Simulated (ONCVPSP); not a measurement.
**Technetium: generating and testing an ONCV potential**

Task: generate the file, and judge it by its errors in other configurations, its logarithmic derivatives, its ghosts and its cutoff.

Program: ONCVPSP 4.0.1. Reference atom: PBE, scalar-relativistic, spherical and spin-unpolarised. All values are calculated.

### 1 The design

The settings as typed:

* element: technetium (Tc, Z = 43)
* type: optimised norm-conserving Vanderbilt (ONCV)
* frozen core: [Ar] 3d10
* valence charge: 15
* reference configuration: 4s2 4p6 4d5 5s2
* partial waves: 4s+5s: rc 1.50 bohr, ncon 5, nbas 9, qcut 6.7 1/bohr, 2 projectors; 4p: rc 1.40 bohr, ncon 4, nbas 7, qcut 12.4 1/bohr, 3 projectors, debl 3.4 Ha; 4d: rc 1.60 bohr, ncon 4, nbas 7, qcut 7 1/bohr, 2 projectors, debl 2.5 Ha
* local potential: polynomial inside 1.10 bohr (lpopt 2, dvloc0 0 Ha)
* core correction: Teter function, fcfact 3.75, rcfact 1.55

The outer shells as boxes (Hund's rule for the drawing; the calculation is spin-unpolarised):

```
[Ar] core
3d [↑↓][↑↓][↑↓][↑↓][↑↓]
4s [↑↓]
4p [↑↓][↑↓][↑↓]
4d [↑ ][↑ ][↑ ][↑ ][↑ ]
5s [↑↓]
```

The nodes and maxima of the atom's own shells, from an earlier all-electron run, set the scale for the radii.

All-electron outer shells of the reference configuration (PBE, scalar-relativistic, ld1.x):

| shell | level (eV) | outermost node (bohr) | outermost maximum (bohr) |
| --- | --- | --- | --- |
| 3d | -249.88 | – | 0.31 |
| 4s | -73.38 | 0.50 | 0.95 |
| 4p | -45.34 | 0.51 | 1.03 |
| 4d | -6.66 | 0.50 | 1.27 |
| 5s | -5.04 | 1.28 | 2.72 |
| 5p | -1.40 | 1.45 | 3.67 |

### 2 Generation

Tc.dat reads:

```
# ATOM AND REFERENCE CONFIGURATION
# atsym  z   nc   nv     iexc    psfile
  Tc 43.00    6    4        4      upf
#
#   n    l    f
    1    0    2.00
    2    0    2.00
    2    1    6.00
    3    0    2.00
    3    1    6.00
    3    2   10.00
    4    0    2.00
    4    1    6.00
    4    2    5.00
    5    0    2.00
#
# PSEUDOPOTENTIAL AND OPTIMIZATION
# lmax
    2
#
#   l,   rc,      ep,       ncon, nbas, qcut
    0    1.50    0.00    5    9    6.70
    1    1.40    0.00    4    7   12.40
    2    1.60    0.00    4    7    7.00
#
# LOCAL POTENTIAL
# lloc, lpopt,  rc(5),   dvloc0
    4    2    1.10    0.00
#
# VANDERBILT-KLEINMAN-BYLANDER PROJECTORs
# l, nproj, debl
    0    2    2.80
    1    3    3.40
    2    2    2.50
#
# MODEL CORE CHARGE
# icmod, fcfact, rcfact
    3    3.75    1.55
#
# LOG DERIVATIVE ANALYSIS
# epsh1, epsh2, depsh
   -4.00    5.00    0.02
#
# OUTPUT GRID
# rlmax, drl
    6.00    0.01
#
# TEST CONFIGURATIONS
# ncnf
    4
# nvcnf
#   n    l    f
    4
    4    0    2.00
    4    1    6.00
    4    2    5.00
    5    0    1.00
#
    4
    4    0    2.00
    4    1    6.00
    4    2    5.00
    5    0    0.00
#
    4
    4    0    2.00
    4    1    6.00
    4    2    4.00
    5    0    0.00
#
    4
    4    0    1.00
    4    1    6.00
    4    2    5.00
    5    0    2.00
#
```

The run is started by

```console
$ oncvpsp.x < Tc.dat > Tc.out
```

Output in Tc.out (without the consistency checks and plot data):

```text
ONCVPSP  (Optimized Norm-Conservinng Vanderbilt PSeudopotential)
scalar-relativistic version 4.0.1

#   n    l    f        energy (Ha)
    1    0    2.00    -7.6691233E+02
    2    0    2.00    -1.0941704E+02
    2    1    6.00    -9.7925166E+01
    3    0    2.00    -1.9059584E+01
    3    1    6.00    -1.5287085E+01
    3    2   10.00    -9.1830968E+00
    4    0    2.00    -2.6966468E+00
    4    1    6.00    -1.6663199E+00
    4    2    5.00    -2.4482824E-01
    5    0    2.00    -1.8533585E-01

Reference configufation results
  iterations    26
  all-electron total energy (Ha)   -4.28559224D+03

Begin loop to  construct optimized pseudo wave functions
and semi-local pseudopoentials for all angular momenta

Calculating optimized projector #   1

 for l=   0

    Fraction of norm inside rc  0.888310
    Optimizing pswf for qcut=   6.70 a_B^-1,  ecut=  22.41 Ha
    Residual kinetic energy error=  1.03D-03 Ha

    Energy error per electron        Cutoff
         Ha          eV             Ha
         0.01000     0.27211       17.23
         0.00100     0.02721       23.16
         0.00010     0.00272       88.67
         0.00001     0.00027      105.26

Calculating optimized projector #   2

 for l=   0

    Fraction of norm inside rc  0.041523
    Optimizing pswf for qcut=   6.70 a_B^-1,  ecut=  22.41 Ha
    Residual kinetic energy error=  2.62D-04 Ha

    Energy error per electron        Cutoff
         Ha          eV             Ha
         0.01000     0.27211       13.25
         0.00100     0.02721       19.42
         0.00010     0.00272       29.81
         0.00001     0.00027       68.75

   Wellstate for l =  1  n =  6
     eigenvalue =   1.7337
     asymptotic potential =   2.2337
     half-point radius =  3.4766

   Wellstate for l =  1  n =  7
     eigenvalue =   5.1337
     asymptotic potential =   5.6337
     half-point radius =  2.9540

Calculating optimized projector #   1

 for l=   1

    Fraction of norm inside rc  0.740660
    Optimizing pswf for qcut=  12.39 a_B^-1,  ecut=  76.73 Ha
    Residual kinetic energy error=  5.03D-08 Ha

    Energy error per electron        Cutoff
         Ha          eV             Ha
         0.01000     0.27211       31.56
         0.00100     0.02721       42.89
         0.00010     0.00272       52.64
         0.00001     0.00027       60.59

Calculating optimized projector #   2

 for l=   1

    Fraction of norm inside rc  0.059330
    Optimizing pswf for qcut=  12.39 a_B^-1,  ecut=  76.73 Ha
    Residual kinetic energy error=  1.41D-08 Ha

    Energy error per electron        Cutoff
         Ha          eV             Ha
         0.01000     0.27211       25.39
         0.00100     0.02721       38.77
         0.00010     0.00272       49.12
         0.00001     0.00027       57.70

Calculating optimized projector #   3

 for l=   1

    Fraction of norm inside rc  0.065327
    Optimizing pswf for qcut=  12.39 a_B^-1,  ecut=  76.73 Ha
    Residual kinetic energy error=  1.27D-07 Ha

    Energy error per electron        Cutoff
         Ha          eV             Ha
         0.01000     0.27211       30.22
         0.00100     0.02721       41.64
         0.00010     0.00272       50.62
         0.00001     0.00027       57.33

   Wellstate for l =  2  n =  6
     eigenvalue =   2.2552
     asymptotic potential =   2.7552
     half-point radius =  3.6470

Calculating optimized projector #   1

 for l=   2

    Fraction of norm inside rc  0.521844
    Optimizing pswf for qcut=   6.99 a_B^-1,  ecut=  24.41 Ha
    Residual kinetic energy error=  1.79D-04 Ha

    Energy error per electron        Cutoff
         Ha          eV             Ha
         0.01000     0.27211       16.27
         0.00100     0.02721       21.10
         0.00010     0.00272       27.70
         0.00001     0.00027       62.82

Calculating optimized projector #   2

 for l=   2

    Fraction of norm inside rc  0.092474
    Optimizing pswf for qcut=   6.99 a_B^-1,  ecut=  24.41 Ha
    Residual kinetic energy error=  4.25D-04 Ha

    Energy error per electron        Cutoff
         Ha          eV             Ha
         0.01000     0.27211       17.38
         0.00100     0.02721       22.59
         0.00010     0.00272       28.08
         0.00001     0.00027       65.71

Construct Vanderbilt / Kleinmman-Bylander projectors

B matrix Hermiticity error, ll=   0
   1   2    2.5144E-04

  Orthonormal projector coefficients  1.0260E+01  1.8477E+00

B matrix Hermiticity error, ll=   1
   1   2   -4.0938E-04
   1   3    7.6158E-04
   2   3    1.9247E-04

  Orthonormal projector coefficients  9.2972E+00  1.2420E+00  2.3806E-01

B matrix Hermiticity error, ll=   2
   1   2   -2.2683E-04

  Orthonormal projector coefficients  1.2263E+00  4.4704E-01

Model core correction analysis
  based on d2Exc/dn_idn_j

d2excae - all-electron derivatives

   -3.477141D-02   -3.095274D-02   -1.755860D-02   -1.967694D-03
   -3.095294D-02   -2.912787D-02   -1.896371D-02   -2.421496D-03
   -1.755882D-02   -1.896382D-02   -1.926711D-02   -9.184725D-03
   -1.967567D-03   -2.421137D-03   -9.182906D-03   -2.580421D-02

d2excps - pseudofunction derivatives with no core correction

   -4.080237D-02   -3.383469D-02   -1.880590D-02   -2.650015D-03
   -3.383562D-02   -3.178126D-02   -2.013783D-02   -2.720769D-03
   -1.880644D-02   -2.013800D-02   -1.972855D-02   -9.310795D-03
   -2.649800D-03   -2.720434D-03   -9.308977D-03   -2.587188D-02

rms 2nd derivative error    2.050266E-03

rmatch, rhocmatch    0.7224   13.4380

Teter function model core charge with specified parameters

d2excps - pseudofunction derivatives with core correction

   -2.945024D-02   -2.736345D-02   -1.637984D-02   -1.681597D-03
   -2.736345D-02   -2.703824D-02   -1.834418D-02   -2.229616D-03
   -1.637991D-02   -1.834424D-02   -1.906840D-02   -9.123849D-03
   -1.681440D-03   -2.229251D-03   -9.122031D-03   -2.578220D-02

rms 2nd derivative error    1.972950E-03

Pseudoatom total energy  -80.909153

Diagnostic tests using Vanderbilt-Kleinman-Bylander pseudopotentials
  1 or more projectors used as specified by nproj input data

   l    rcore       rmatch      e in        delta e   norm test  slope test

   0   1.5077440   1.5535224  -2.6966468  -0.0000018   1.0001564   1.0001586
   0   1.5077440   1.5535224  -0.1853358   0.0000055   1.0000576   1.0000488

   1   1.4033042   1.4459116  -1.6663199  -0.0000091   1.0001492   1.0001754
   1   1.4033042   1.4459116   1.7336801   0.0000514   1.0004138   1.0004138
   1   1.4033042   1.4459116   5.1336801   0.0002736   1.0004633   1.0004633

   2   1.6006907   1.6492911  -0.2448282   0.0000073   1.0000763   1.0001110
   2   1.6006907   1.6492911   2.2551718   0.0000427   1.0002739   1.0002739

 Testing for bound ghosts
   n   l    E NL Schr. Eq   E Basis Diag.   E Cutoff

   1   0       -2.696649       -2.696645    153.97
   2   0       -0.185330       -0.073883    153.97

   2   1       -1.666329       -1.666181    153.78

   3   2       -0.244821       -0.238402    100.55

 Testing for highly-localized positive-energy ghosts
       l    <radius>/rc     E Basis Diag.   E Cutoff

       0        0.939124       11.047092    153.97  WARNING - GHOST(+)

Test configuration 0

   n   l     f        eae           eps        diff
   1   0  2.0000 -766.91233092
   2   0  2.0000 -109.41704346
   2   1  6.0000  -97.92516606
   3   0  2.0000  -19.05958363
   3   1  6.0000  -15.28708537
   3   2 10.0000   -9.18309683
   4   0  2.0000   -2.69664682   -2.69664862   -1.80D-06
   4   1  6.0000   -1.66631993   -1.66632901   -9.08D-06
   4   2  5.0000   -0.24482824   -0.24482097    7.28D-06
   5   0  2.0000   -0.18533585   -0.18533038    5.47D-06

    Total energies and differences
      AE_ref= -4.28559224D+03  AE_tst= -4.28559224D+03  dif=  0.00D+00
      PS_ref= -8.09091531D+01  PS_tst= -8.09091531D+01  dif= -5.68D-14
      PSP excitation error=  5.68D-14

Test configuration 1

   n   l     f        eae           eps        diff
   1   0  2.0000 -767.19161285
   2   0  2.0000 -109.69318972
   2   1  6.0000  -98.20150579
   3   0  2.0000  -19.33634392
   3   1  6.0000  -15.56382946
   3   2 10.0000   -9.45961730
   4   0  2.0000   -2.97466468   -2.97504575   -3.81D-04
   4   1  6.0000   -1.94488147   -1.94499064   -1.09D-04
   4   2  5.0000   -0.51802035   -0.51799229    2.81D-05
   5   0  1.0000   -0.41872512   -0.41875631   -3.12D-05

    Total energies and differences
      AE_ref= -4.28559224D+03  AE_tst= -4.28529260D+03  dif=  3.00D-01
      PS_ref= -8.09091531D+01  PS_tst= -8.06094560D+01  dif=  3.00D-01
      PSP excitation error= -6.02D-05

Test configuration 2

   n   l     f        eae           eps        diff
   1   0  2.0000 -767.51429117
   2   0  2.0000 -110.01148598
   2   1  6.0000  -98.52007374
   3   0  2.0000  -19.65507038
   3   1  6.0000  -15.88252776
   3   2 10.0000   -9.77804144
   4   0  2.0000   -3.29325710   -3.29426058   -1.00D-03
   4   1  6.0000   -2.26334951   -2.26364748   -2.98D-04
   4   2  5.0000   -0.82690781   -0.82688554    2.23D-05

    Total energies and differences
      AE_ref= -4.28559224D+03  AE_tst= -4.28474682D+03  dif=  8.45D-01
      PS_ref= -8.09091531D+01  PS_tst= -8.00635094D+01  dif=  8.46D-01
      PSP excitation error= -2.22D-04

Test configuration 3

   n   l     f        eae           eps        diff
   1   0  2.0000 -768.05351894
   2   0  2.0000 -110.55727336
   2   1  6.0000  -99.06547522
   3   0  2.0000  -20.19494501
   3   1  6.0000  -16.42237941
   3   2 10.0000  -10.31877144
   4   0  2.0000   -3.80983525   -3.81048882   -6.54D-04
   4   1  6.0000   -2.77012434   -2.77019430   -7.00D-05
   4   2  4.0000   -1.29188068   -1.29174545    1.35D-04

    Total energies and differences
      AE_ref= -4.28559224D+03  AE_tst= -4.28369190D+03  dif=  1.90D+00
      PS_ref= -8.09091531D+01  PS_tst= -7.90086072D+01  dif=  1.90D+00
      PSP excitation error= -2.10D-04

Test configuration 4

   n   l     f        eae           eps        diff
   1   0  2.0000 -767.52786613
   2   0  2.0000 -110.00471771
   2   1  6.0000  -98.51467337
   3   0  2.0000  -19.63934958
   3   1  6.0000  -15.86654215
   3   2 10.0000   -9.76157734
   4   0  1.0000   -3.19568255   -3.20159637   -5.91D-03
   4   1  6.0000   -2.14893867   -2.15069628   -1.76D-03
   4   2  5.0000   -0.66781418   -0.66727561    5.39D-04
   5   0  2.0000   -0.47236019   -0.47278468   -4.24D-04

    Total energies and differences
      AE_ref= -4.28559224D+03  AE_tst= -4.28265432D+03  dif=  2.94D+00
      PS_ref= -8.09091531D+01  PS_tst= -7.79674665D+01  dif=  2.94D+00
      PSP excitation error= -3.76D-03
```

Wall time 5.9 s (1 thread, shared host).

Partial waves on a coarse radial grid (AE all-electron, PS pseudo):

| r (bohr) | 4s AE | 4s PS |
| --- | --- | --- |
| 0.080 | 0.3468 | 0.0618 |
| 0.160 | 0.1113 | 0.1297 |
| 0.240 | -0.4411 | 0.2096 |
| 0.320 | -0.6153 | 0.3065 |
| 0.400 | -0.4331 | 0.4208 |
| 0.480 | -0.0781 | 0.5479 |
| 0.560 | 0.3038 | 0.6788 |
| 0.640 | 0.6322 | 0.8030 |
| 0.720 | 0.8765 | 0.9119 |
| 0.800 | 1.0338 | 0.9989 |
| 0.880 | 1.1143 | 1.0582 |
| 0.960 | 1.1333 | 1.0852 |
| 1.040 | 1.1069 | 1.0771 |
| 1.120 | 1.0496 | 1.0359 |
| 1.200 | 0.9732 | 0.9688 |
| 1.280 | 0.8868 | 0.8859 |
| 1.360 | 0.7970 | 0.7968 |
| 1.440 | 0.7085 | 0.7084 |
| 1.520 | 0.6242 | 0.6241 |
| 1.600 | 0.5459 | 0.5458 |
| 1.680 | 0.4744 | 0.4744 |
| 1.760 | 0.4103 | 0.4102 |
| 1.840 | 0.3533 | 0.3532 |
| 1.920 | 0.3031 | 0.3031 |
| 2.000 | 0.2592 | 0.2592 |
| 2.080 | 0.2211 | 0.2211 |

Densities times 4π (e/bohr³); a dash where the program caps the true core:

| r (bohr) | pseudo valence | true core | model core |
| --- | --- | --- | --- |
| 0.080 | 1.336 | – | 49.58 |
| 0.240 | 2.13 | – | 43.55 |
| 0.400 | 4.868 | – | 33.49 |
| 0.560 | 9.521 | 68.77 | 22.39 |
| 0.720 | 13.28 | 13.79 | 12.85 |
| 0.880 | 13.63 | 2.618 | 6.211 |
| 1.040 | 11.07 | 0.4962 | 2.446 |
| 1.200 | 7.65 | 0.09557 | 0.7403 |
| 1.360 | 4.868 | 0.0188 | 0.152 |
| 1.520 | 3.033 | 0.003797 | 0.01473 |
| 1.680 | 1.91 | 0.0007817 | 1.289e-06 |
| 1.840 | 1.238 | 0.0001646 | 0.001043 |
| 2.000 | 0.835 | 3.521e-05 | 0.0005723 |

### 3 The configuration tests of the same run

Energies count from the reference configuration 4s2 4p6 4d5 5s2; the error is all-electron less pseudo.

```tsv
valence configuration	charge	ΔE all-electron (eV)	error AE − PS (meV)
4s2 4p6 4d5 5s1	+1	8.154	-1.6
4s2 4p6 4d5 5s0	+2	23.005	-6.0
4s2 4p6 4d4 5s0	+3	51.711	-5.7
4s1 4p6 4d5 5s2	+1	79.945	-102
```

### 4 Logarithmic derivatives

Taken from the files of the generation run. The phase is arctan(r·R′/R) of the radial function R, unwrapped, with energies in Ha. A pole is an energy at which the radial function vanishes at the test radius. The pseudo phase is shifted by a multiple of π to meet the all-electron one at the reference energy. Levels narrower than the energy grid can be missing from the poles. The last column is the largest difference on the grid between −0.5 and +0.5 Ha.

| channel | radius (bohr) | reference (Ha) | poles AE | poles PS | window around the reference with phases within 0.05 rad (Ha) | largest difference near zero (rad) |
| --- | --- | --- | --- | --- | --- | --- |
| s | 1.53 | -0.19 | -1.78 | -1.78 | the whole range | 0.000 |
| p | 1.42 | -1.67 | 0.16 | 0.16 | the whole range | 0.000 |
| d | 1.62 | -0.24 | 1.35 | 1.35 | the whole range | 0.000 |

Phases (rad) along the scan:

| E (Ha) | s AE | s PS | d AE | d PS |
| --- | --- | --- | --- | --- |
| -3.98 | 0.601 | 0.601 | 1.257 | 1.256 |
| -3.50 | -0.248 | -0.248 | 1.221 | 1.221 |
| -3.02 | -1.051 | -1.051 | 1.172 | 1.172 |
| -2.54 | -1.367 | -1.367 | 1.099 | 1.099 |
| -2.06 | -1.514 | -1.514 | 0.979 | 0.979 |
| -1.58 | -1.603 | -1.603 | 0.750 | 0.750 |
| -1.10 | -1.670 | -1.670 | 0.238 | 0.238 |
| -0.62 | -1.729 | -1.729 | -0.589 | -0.589 |
| -0.14 | -1.788 | -1.788 | -1.108 | -1.108 |
| 0.34 | -1.855 | -1.855 | -1.346 | -1.346 |
| 0.82 | -1.942 | -1.942 | -1.476 | -1.476 |
| 1.30 | -2.066 | -2.067 | -1.564 | -1.564 |
| 1.78 | -2.269 | -2.270 | -1.634 | -1.634 |
| 2.26 | -2.635 | -2.639 | -1.700 | -1.700 |
| 2.74 | -3.224 | -3.234 | -1.773 | -1.773 |
| 3.22 | -3.781 | -3.792 | -1.868 | -1.868 |
| 3.70 | -4.108 | -4.117 | -2.016 | -2.016 |
| 4.18 | -4.288 | -4.296 | -2.302 | -2.303 |
| 4.66 | -4.398 | -4.405 | -2.935 | -2.939 |

### 5 Plane-wave cutoff and ghosts

Read off the output, the cutoffs (Ha) at which the residual kinetic energy of the hardest occupied pseudo-wave falls to 1 and 0.1 mHa per electron: 43 Ha and 89 Ha.

The program's own ghost test: no bound ghost flagged; GHOST(+) flagged for s at 300.6 eV.

Cutoff (Ha) at which the first wave of each channel reaches a given error (Ha per electron):

| error | s | p | d |
| --- | --- | --- | --- |
| 1.0e-02 | 17.2 | 31.6 | 16.3 |
| 3.2e-03 | 19.7 | 37.6 | 18.8 |
| 1.0e-03 | 23.2 | 42.9 | 21.1 |
| 3.2e-04 | 53.3 | 48.0 | 23.3 |
| 1.0e-04 | 88.7 | 52.6 | 27.7 |
| 3.2e-05 | 98.5 | 56.9 | 53.1 |
| 1.0e-05 | 105.3 | 60.6 | 62.8 |

### 6 Summary of results

| quantity | value |
| --- | --- |
| cutoffs for 1 and 0.1 mHa per electron, occupied waves | 43 Ha and 89 Ha |
| bound ghosts | none found |
| GHOST(+) flags | s at 301 eV |
| largest test error (AE − PS) | -102 meV, for 4s1 4p6 4d5 5s2 |
| largest phase difference near zero energy, channels read | 0.000 rad |
| rms error of d²Exc/dn², without and with the model core | 2.05 and 1.97 mHa |

In words: By total energies transferability is fair for so large an energy: the largest error is 102 meV on 79.9 eV, for 4s1 4p6 4d5 5s2. That test lies far up in energy; among those under 40 eV, nearer to bonding, the largest error is 6.0 meV. By its cutoff, 43 Ha for the looser tolerance, it is hard. At the looser tolerance the 4p wave is the slowest; 4s needs 23 Ha. The program's ghost test flags no bound state. Near zero energy the phases of the channels with partial waves agree within 0.001 rad. The program also flags highly localised states, GHOST(+) (s).
